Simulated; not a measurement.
**SiB2Ir2: a trial structure relaxed**

Aim: relax SiB2Ir2 from this start, YAl2Si2 type (P-3m1, No. 164), and see where it ends.

Computed with an electronic-structure code (DFT PBE, scalar-relativistic, plane waves, PAW, unless a step's input says otherwise).

1 further run of the same task is left out (it didn't finish).

## 1. The system as given

Symmetry: P-3m1, No. 164, trigonal system. The conventional cell has a = 3.550 Å, b = 3.550 Å, c = 5.569 Å, α = 90.00°, β = 90.00°, γ = 120.00°. Si (site symmetry -3m) has 6 Ir at 2.51 Å in its first shell of neighbours. B (site symmetry 3m) is surrounded by 4 Ir at 2.12 to 2.14 Å. Around Ir (site symmetry 3m) lie 4 B at 2.12 to 2.14 Å and 3 Si at 2.51 Å.

Structure file:

```
Si B Ir
1.0
     3.54997    0.00000    0.00000
    -1.77498    3.07436    0.00000
     0.00000    0.00000    5.56909
Si B Ir
1 2 2
Direct
  0.00000 0.00000 0.00000
  0.33333 0.66667 0.64440
  0.66667 0.33333 0.35560
  0.33333 0.66667 0.25990
  0.66667 0.33333 0.74010
```

## 2. Quick check of gap, pressure and forces

The input, input.yaml:

```yaml
crystal:
  lattice:
    - [3.5499657296, 0.0, 0.0]
    - [-1.7749828648, 3.0743605043, 0.0]
    - [0.0, 0.0, 5.5690861007]
  atoms:
    - { symbol: Si, position: [0.0, 0.0, 0.0] }
    - { symbol: B, position: [0.3333333333, 0.6666666667, 0.6444] }
    - { symbol: B, position: [0.6666666667, 0.3333333333, 0.3556] }
    - { symbol: Ir, position: [0.3333333333, 0.6666666667, 0.2599] }
    - { symbol: Ir, position: [0.6666666667, 0.3333333333, 0.7401] }
basis:
  ecutwfc: 420
kpoints:
  mp_grid: { grid: [6, 6, 4] }
hamiltonian:
  xc: pbe
scf:
  occupations: { method: gaussian, width: 0.1 }
  lower_state_search: "off"
output:
  forces: true
  stress: true
  eigenvalues: true
```

Launch:

```console
dft run input.yaml --threads 1 --pin off --max-ram 2560MiB --backend cpu --events-out ev --progress --plain --runs-dir out
```

Log, cut to the lines that bear on the results:

```text
[...]
SCF converged after 7 iterations
Free energy (F): -24817.723032 eV
[...]
E sigma→0 (E₀):  -24817.715378 eV
Entropy (-TS):   -0.015309 eV (-3.062 meV/atom)
Fermi energy:    16.606880 eV
[...]
--- Forces (eV/Å), atoms counted from 1 ---
  atom   1  Si     0.00000000     0.00000000     0.00000000
  atom   2  B     -0.00000000    -0.00000000    -0.36403605
  atom   3  B      0.00000000     0.00000000     0.36403605
  atom   4  Ir     0.00000000    -0.00000000     1.34427104
  atom   5  Ir    -0.00000000     0.00000000    -1.34427104
[...]
--- Stress (GPa, compression-positive) ---
        6.901723      -0.000000       0.000000
       -0.000000       6.901723      -0.000000
        0.000000      -0.000000      10.403910
  P = ⅓ Tr σ = 8.0691 GPa (80.691 kbar)
--- Band table (eV; the first three rows and the last of 24) ---
  k-point 0: bands = ["-75.7702", "-75.7683", "-32.7544", "-32.7544", "-32.7423", "-32.7423", "-32.7145", "-32.6520", "3.6793", "7.1208", "8.8400", "10.8672", "10.8672", "10.9667", "10.9667", "11.7406", "13.3225", "13.3225", "14.2094", "14.2094", "14.5378", "19.2986", "19.7447", [...]
[...]
```

It took 2.4 s on 1 thread of Intel Xeon Platinum 8259CL at 2.50GHz (Skylake/Cascade Lake), shared host; peak memory 0.4 GiB.

The probe gives pressure 8.1 GPa, largest force 1.34 eV/Å, gap on this mesh none (metal). Stress or forces are large, so a loose relaxation on a coarse mesh comes first.

(Part 1 of 3 ends here.)
